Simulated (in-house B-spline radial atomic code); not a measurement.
**Cm⁴²⁺: excited configurations**

Wanted: excitation energies of Cm⁴²⁺ as differences of total energies (ΔSCF).

The numbers are computed with in-house B-spline radial atomic code version 1 (Dirac-Hartree-Fock, average of configuration, Fermi nucleus, basis-set limit), except any that are marked as measured or tabulated.

## (1) What is computed

```
element       : curium (Z = 96)
charge        : +42
electrons     : 54
configuration : [Kr] 4d10 4f8
Hamiltonian   : Dirac-Coulomb
nucleus       : Fermi, rms radius 5.815 fm
```

Outer shells as boxes (Hund's rule):

[Kr] 4d10 4f8
```
[Kr] core
4d [↑↓][↑↓][↑↓][↑↓][↑↓]
4f [↑↓][↑ ][↑ ][↑ ][↑ ][↑ ][↑ ]
```

The boxes draw the filling by Hund's rule, which heavy ions in jj coupling don't follow; these runs average over all states of the configuration.

Input settings:

```ini
Z = 96
electrons = 54.0
configuration = [Kr] 4d10 4f8
hamiltonian = dirac
method = hf
spin_polarised = False
nucleus = fermi
rms_radius = 5.815319278795736
mass_number = 247
atomic_mass = 247.070352678
speed_of_light = 137.035999084
```

From the earlier run of the reference: total energy -30295.927422 hartree. Levels, eight at most:

| orbital | occupation | energy (eV) | <r> (bohr) |
| --- | --- | --- | --- |
| 3d5/2 | 6 | -5709.42 | 0.1325 |
| 4s1/2 | 2 | -3248.94 | 0.2902 |
| 4p1/2 | 2 | -3067.29 | 0.2867 |
| 4p3/2 | 4 | -2738.68 | 0.3179 |
| 4d3/2 | 4 | -2451.68 | 0.3089 |
| 4d5/2 | 6 | -2389.33 | 0.3179 |
| 4f5/2 | 3.42857 | -2038.45 | 0.2933 |
| 4f7/2 | 4.57143 | -2020.79 | 0.2973 |

## (2) [Kr] 4d10 4f7 5p1

Changes to the settings of step 1:

```diff
@@ -2,3 +2,3 @@
 electrons = 54.0
-configuration = [Kr] 4d10 4f8
+configuration = [Kr] 4d10 4f7 5p1
 hamiltonian = dirac
```

Results of the run (chosen fields of its result record, rounded):

```text
{
  "status": "converged",
  "iterations": 8,
  "energy [hartree]": {"total": -30277.6106959, "kinetic": 38134.0200783, "nuclear": -75561.1416865, "coulomb": 7578.16835915, "exact_exchange": -428.657446806},
  "breit [hartree]": {"gaunt": 48.43785, "retardation": -5.049869, "frequency_dependence": -1.237125},
  "qed [hartree]": {"self_energy": 40.79213, "uehling": -10.88092, "wichmann_kroll": 0.6070127},
  "recoil [hartree]": 0.03820505,
  "total_with_corrections [hartree]": -30204.9034044,
  "orbitals [hartree, bohr; first row names the columns]": [
    ["name", "occ", "eps", "<r>"],
    ["1s1/2", 2.0, -4811.2432, 0.012807],
    ["2s1/2", 2.0, -971.47912, 0.052874],
    ["2p1/2", 2.0, -939.47507, 0.042598],
    ["2p3/2", 4.0, -765.06084, 0.053344],
    ["3s1/2", 2.0, -297.48872, 0.13734],
    ["3p1/2", 2.0, -283.00444, 0.12875],
    ["3p3/2", 4.0, -241.60509, 0.14756],
    ["3d3/2", 4.0, -219.17456, 0.12701],
    ["3d5/2", 6.0, -211.03405, 0.13249],
    ["4s1/2", 2.0, -120.30059, 0.28938],
    ["4p1/2", 2.0, -113.62914, 0.28584],
    ["4p3/2", 4.0, -101.45988, 0.31679],
    ["4d3/2", 4.0, -90.899442, 0.30767],
    ["4d5/2", 6.0, -88.585136, 0.31653],
    ["4f5/2", 3.0, -75.838058, 0.29136],
    ["4f7/2", 4.0, -75.179265, 0.29529],
    ["5p1/2", 0.33333, -59.031823, 0.53377],
    ["5p3/2", 0.66667, -54.654487, 0.57824]
  ],
  "sum_r [bohr^k]": {"-1": 787.3013, "1": 11.02152, "2": 3.403078},
  "energy_minus_base [hartree]": 18.316726,
  "energy_minus_base_with_corrections [hartree]": 18.371332
}
```

Run time: 0.93 s. Hardware: 1 thread, shared host.

energy_minus_base is the energy less that of the reference run.

## (3) Configuration [Kr] 4d9 4f8 6p1

Changes to the settings of step 2:

```diff
@@ -2,3 +2,3 @@
 electrons = 54.0
-configuration = [Kr] 4d10 4f7 5p1
+configuration = [Kr] 4d9 4f8 6p1
 hamiltonian = dirac
```

Main fields:

```text
{
  "status": "converged",
  "iterations": 8,
  "energy [hartree]": {"total": -30243.1029199, "kinetic": 38093.576456, "nuclear": -75455.6558329, "coulomb": 7545.19635454, "exact_exchange": -426.219897574},
  "breit [hartree]": {"gaunt": 48.32848, "retardation": -5.033796, "frequency_dependence": -1.235109},
  "qed [hartree]": {"self_energy": 40.78662, "uehling": -10.88106, "wichmann_kroll": 0.6070102},
  "recoil [hartree]": 0.0381808,
  "total_with_corrections [hartree]": -30170.4925846,
  "orbitals [hartree, bohr; first row names the columns]": [
    ["name", "occ", "eps", "<r>"],
    ["1s1/2", 2.0, -4812.3279, 0.012807],
    ["2s1/2", 2.0, -972.37444, 0.052865],
    ["2p1/2", 2.0, -940.41705, 0.042591],
    ["2p3/2", 4.0, -765.94399, 0.053332],
    ["3s1/2", 2.0, -298.02272, 0.1373],
    ["3p1/2", 2.0, -283.56315, 0.12871],
    ["3p3/2", 4.0, -242.12995, 0.14751],
    ["3d3/2", 4.0, -219.74876, 0.1271],
    ["3d5/2", 6.0, -211.59345, 0.1326],
    ["4s1/2", 2.0, -120.71213, 0.28937],
    ["4p1/2", 2.0, -114.01448, 0.28581],
    ["4p3/2", 4.0, -101.84981, 0.31673],
    ["4d3/2", 3.6, -91.416636, 0.30735],
    ["4d5/2", 5.4, -89.104114, 0.31618],
    ["4f5/2", 3.4286, -76.244439, 0.29129],
    ["4f7/2", 4.5714, -75.587092, 0.29521],
    ["6p1/2", 0.33333, -37.255509, 0.85134],
    ["6p3/2", 0.66667, -35.07118, 0.90534]
  ],
  "sum_r [bohr^k]": {"-1": 786.2025, "1": 11.32263, "2": 3.910879},
  "energy_minus_base [hartree]": 52.824502,
  "energy_minus_base_with_corrections [hartree]": 52.7821517
}
```

Run time: 1 s. Hardware: 1 thread, shared host.

## (4) Configuration [Kr] 4d9 4f8 7g1

Changes to the settings of step 3:

```diff
@@ -2,3 +2,3 @@
 electrons = 54.0
-configuration = [Kr] 4d9 4f8 6p1
+configuration = [Kr] 4d9 4f8 7g1
 hamiltonian = dirac
```

Main fields:

```text
{
  "status": "converged",
  "iterations": 8,
  "energy [hartree]": {"total": -30226.9313032, "kinetic": 38074.0545683, "nuclear": -75396.916383, "coulomb": 7521.96924725, "exact_exchange": -426.038735822},
  "breit [hartree]": {"gaunt": 48.28971, "retardation": -5.027773, "frequency_dependence": -1.233466},
  "qed [hartree]": {"self_energy": 40.78219, "uehling": -10.88068, "wichmann_kroll": 0.6069796},
  "recoil [hartree]": 0.03817468,
  "total_with_corrections [hartree]": -30154.356176,
  "orbitals [hartree, bohr; first row names the columns]": [
    ["name", "occ", "eps", "<r>"],
    ["1s1/2", 2.0, -4812.9183, 0.012807],
    ["2s1/2", 2.0, -972.89487, 0.052864],
    ["2p1/2", 2.0, -940.94892, 0.04259],
    ["2p3/2", 4.0, -766.46125, 0.05333],
    ["3s1/2", 2.0, -298.46923, 0.13729],
    ["3p1/2", 2.0, -284.01321, 0.1287],
    ["3p3/2", 4.0, -242.56886, 0.1475],
    ["3d3/2", 4.0, -220.20401, 0.12708],
    ["3d5/2", 6.0, -212.04507, 0.13258],
    ["4s1/2", 2.0, -121.09495, 0.28932],
    ["4p1/2", 2.0, -114.39707, 0.28577],
    ["4p3/2", 4.0, -102.22582, 0.31667],
    ["4d3/2", 3.6, -91.801766, 0.30723],
    ["4d5/2", 5.4, -89.487213, 0.31606],
    ["4f5/2", 3.4286, -76.635424, 0.29113],
    ["4f7/2", 4.5714, -75.977082, 0.29505],
    ["7g7/2", 0.44444, -19.639692, 1.3999],
    ["7g9/2", 0.55556, -19.615471, 1.4024]
  ],
  "sum_r [bohr^k]": {"-1": 785.5907, "1": 11.83341, "2": 5.261893},
  "energy_minus_base [hartree]": 68.9961187,
  "energy_minus_base_with_corrections [hartree]": 68.9185604
}
```

Wall time 1.3 s (1 thread, shared host).

## (5) Configuration [Kr] 4d10 4f7 7g1

Changes to the settings of step 4:

```diff
@@ -2,3 +2,3 @@
 electrons = 54.0
-configuration = [Kr] 4d9 4f8 7g1
+configuration = [Kr] 4d10 4f7 7g1
 hamiltonian = dirac
```

Main fields:

```text
{
  "status": "converged",
  "iterations": 8,
  "energy [hartree]": {"total": -30241.1366063, "kinetic": 38091.0071326, "nuclear": -75426.007833, "coulomb": 7521.85702758, "exact_exchange": -427.992933451},
  "breit [hartree]": {"gaunt": 48.35998, "retardation": -5.037871, "frequency_dependence": -1.233967},
  "qed [hartree]": {"self_energy": 40.78361, "uehling": -10.88019, "wichmann_kroll": 0.6069531},
  "recoil [hartree]": 0.03819958,
  "total_with_corrections [hartree]": -30168.499889,
  "orbitals [hartree, bohr; first row names the columns]": [
    ["name", "occ", "eps", "<r>"],
    ["1s1/2", 2.0, -4812.6088, 0.012807],
    ["2s1/2", 2.0, -972.70846, 0.052871],
    ["2p1/2", 2.0, -940.72581, 0.042596],
    ["2p3/2", 4.0, -766.28401, 0.05334],
    ["3s1/2", 2.0, -298.5772, 0.13731],
    ["3p1/2", 2.0, -284.09865, 0.12873],
    ["3p3/2", 4.0, -242.67824, 0.14753],
    ["3d3/2", 4.0, -220.28003, 0.12697],
    ["3d5/2", 6.0, -212.13272, 0.13245],
    ["4s1/2", 2.0, -121.2384, 0.28921],
    ["4p1/2", 2.0, -114.56434, 0.28565],
    ["4p3/2", 4.0, -102.37307, 0.31648],
    ["4d3/2", 4.0, -91.835949, 0.30723],
    ["4d5/2", 6.0, -89.515578, 0.31608],
    ["4f5/2", 3.0, -76.792744, 0.29081],
    ["4f7/2", 4.0, -76.131511, 0.29473],
    ["7g7/2", 0.44444, -19.643551, 1.3995],
    ["7g9/2", 0.55556, -19.619185, 1.402]
  ],
  "sum_r [bohr^k]": {"-1": 785.8937, "1": 11.84791, "2": 5.271336},
  "energy_minus_base [hartree]": 54.7908156,
  "energy_minus_base_with_corrections [hartree]": 54.7748474
}
```

It took 1.1 s on 1 thread, shared host.

Radial density 4πr²n(r) and radial functions P(r) = rR(r):

| r (bohr) | 4πr²n | 4f7/2 | 7g9/2 |
| --- | --- | --- | --- |
| 0.00143 | 44.46 | 0.0000 | 0.0000 |
| 0.00220 | 71.17 | 0.0000 | 0.0000 |
| 0.00337 | 104.7 | 0.0000 | 0.0000 |
| 0.00518 | 137.2 | 0.0000 | 0.0000 |
| 0.00795 | 152.4 | 0.0002 | 0.0000 |
| 0.0122 | 141.7 | 0.0010 | 0.0000 |
| 0.0187 | 133.5 | 0.0047 | 0.0000 |
| 0.0287 | 166.5 | 0.0206 | 0.0002 |
| 0.0441 | 184.7 | 0.0810 | 0.0015 |
| 0.0677 | 151.9 | 0.2722 | 0.0088 |
| 0.104 | 178.8 | 0.7384 | 0.0432 |
| 0.159 | 126.3 | 1.4749 | 0.1650 |
| 0.245 | 106.2 | 1.9700 | 0.4558 |
| 0.375 | 69.76 | 1.4867 | 0.6775 |
| 0.576 | 5.736 | 0.4910 | -0.0229 |
| 0.884 | 0.5416 | 0.0451 | -0.7171 |
| 1.36 | 0.7833 | 0.0006 | 0.8828 |
| 2.08 | 0.2914 | 0.0000 | 0.5412 |
| 3.20 | 0.0002097 | 0.0000 | 0.0146 |
| 4.91 | 3.716e-11 | 0.0000 | 0.0000 |

Clear maxima of the radial density (full grid of the record): 0.0080, 0.044, 0.10, 0.24, 1.7 bohr.

X-ray form factor of the spherical density:

| sinθ/λ (1/Å) | f (electrons) |
| --- | --- |
| 0 | 54.000 |
| 0.1 | 53.623 |
| 0.2 | 52.609 |
| 0.3 | 51.210 |
| 0.4 | 49.608 |
| 0.6 | 45.844 |
| 0.8 | 41.216 |
| 1 | 36.274 |
| 1.4 | 27.387 |
| 1.8 | 20.985 |
| 2.5 | 15.283 |
| 4 | 9.556 |
| 6 | 5.470 |

## (6) [Kr] 4d9 4f8 5s1

Changes to the settings of step 5:

```diff
@@ -2,3 +2,3 @@
 electrons = 54.0
-configuration = [Kr] 4d10 4f7 7g1
+configuration = [Kr] 4d9 4f8 5s1
 hamiltonian = dirac
```

Main fields:

```text
{
  "status": "converged",
  "iterations": 8,
  "energy [hartree]": {"total": -30269.2581093, "kinetic": 38132.6579777, "nuclear": -75557.9906886, "coulomb": 7582.91635817, "exact_exchange": -426.841756644},
  "breit [hartree]": {"gaunt": 48.35863, "retardation": -5.036424, "frequency_dependence": -1.232114},
  "qed [hartree]": {"self_energy": 40.84677, "uehling": -10.8984, "wichmann_kroll": 0.6079027},
  "recoil [hartree]": 0.03822263,
  "total_with_corrections [hartree]": -30196.5735142,
  "orbitals [hartree, bohr; first row names the columns]": [
    ["name", "occ", "eps", "<r>"],
    ["1s1/2", 2.0, -4811.4732, 0.012807],
    ["2s1/2", 2.0, -971.60252, 0.052865],
    ["2p1/2", 2.0, -939.60945, 0.042592],
    ["2p3/2", 4.0, -765.14979, 0.053334],
    ["3s1/2", 2.0, -297.31557, 0.1373],
    ["3p1/2", 2.0, -282.82255, 0.12873],
    ["3p3/2", 4.0, -241.40064, 0.14754],
    ["3d3/2", 4.0, -219.0067, 0.12712],
    ["3d5/2", 6.0, -210.8546, 0.13262],
    ["4s1/2", 2.0, -120.11308, 0.28946],
    ["4p1/2", 2.0, -113.36855, 0.28603],
    ["4p3/2", 4.0, -101.22592, 0.31714],
    ["4d3/2", 3.6, -90.781294, 0.30773],
    ["4d5/2", 5.4, -88.475176, 0.31662],
    ["4f5/2", 3.4286, -75.595337, 0.29176],
    ["4f7/2", 4.5714, -74.940489, 0.29571],
    ["5s1/2", 1.0, -61.966105, 0.52847]
  ],
  "sum_r [bohr^k]": {"-1": 787.2689, "1": 10.97402, "2": 3.350392},
  "energy_minus_base [hartree]": 26.6693126,
  "energy_minus_base_with_corrections [hartree]": 26.7012222
}
```

Run time: 0.87 s. Hardware: 1 thread, shared host.

## (7) The excitation energies

| net move | configuration | energy above the reference (eV) | with Breit, QED, recoil (eV) | largest <r> (bohr) |
| --- | --- | --- | --- | --- |
| 4f → 5p | [Kr] 4d10 4f7 5p1 | 498.42 | 499.91 | 0.578 |
| 4d → 5s | [Kr] 4d9 4f8 5s1 | 725.71 | 726.58 | 0.528 |
| 4d → 6p | [Kr] 4d9 4f8 6p1 | 1437.43 | 1436.28 | 0.905 |
| 4f → 7g | [Kr] 4d10 4f7 7g1 | 1490.93 | 1490.50 | 1.40 |
| 4d → 7g | [Kr] 4d9 4f8 7g1 | 1877.48 | 1875.37 | 1.40 |

Quantum defects of the promoted electron, δ = n − ζ/√(−2ε) with ζ = 43 and ε its orbital energy in hartree:

| promotion | δ |
| --- | --- |
| 4f → 5p | 0.941 |
| 4d → 5s | 1.137 |
| 4d → 6p | 0.918 |
| 4f → 7g | 0.137 |
| 4d → 7g | 0.137 |

What this shows: The lowest of them is 4f → 5p at 498.42 eV and the highest 4d → 7g at 1877.48 eV. These are averages over configurations, without correlation, not spectroscopic levels.
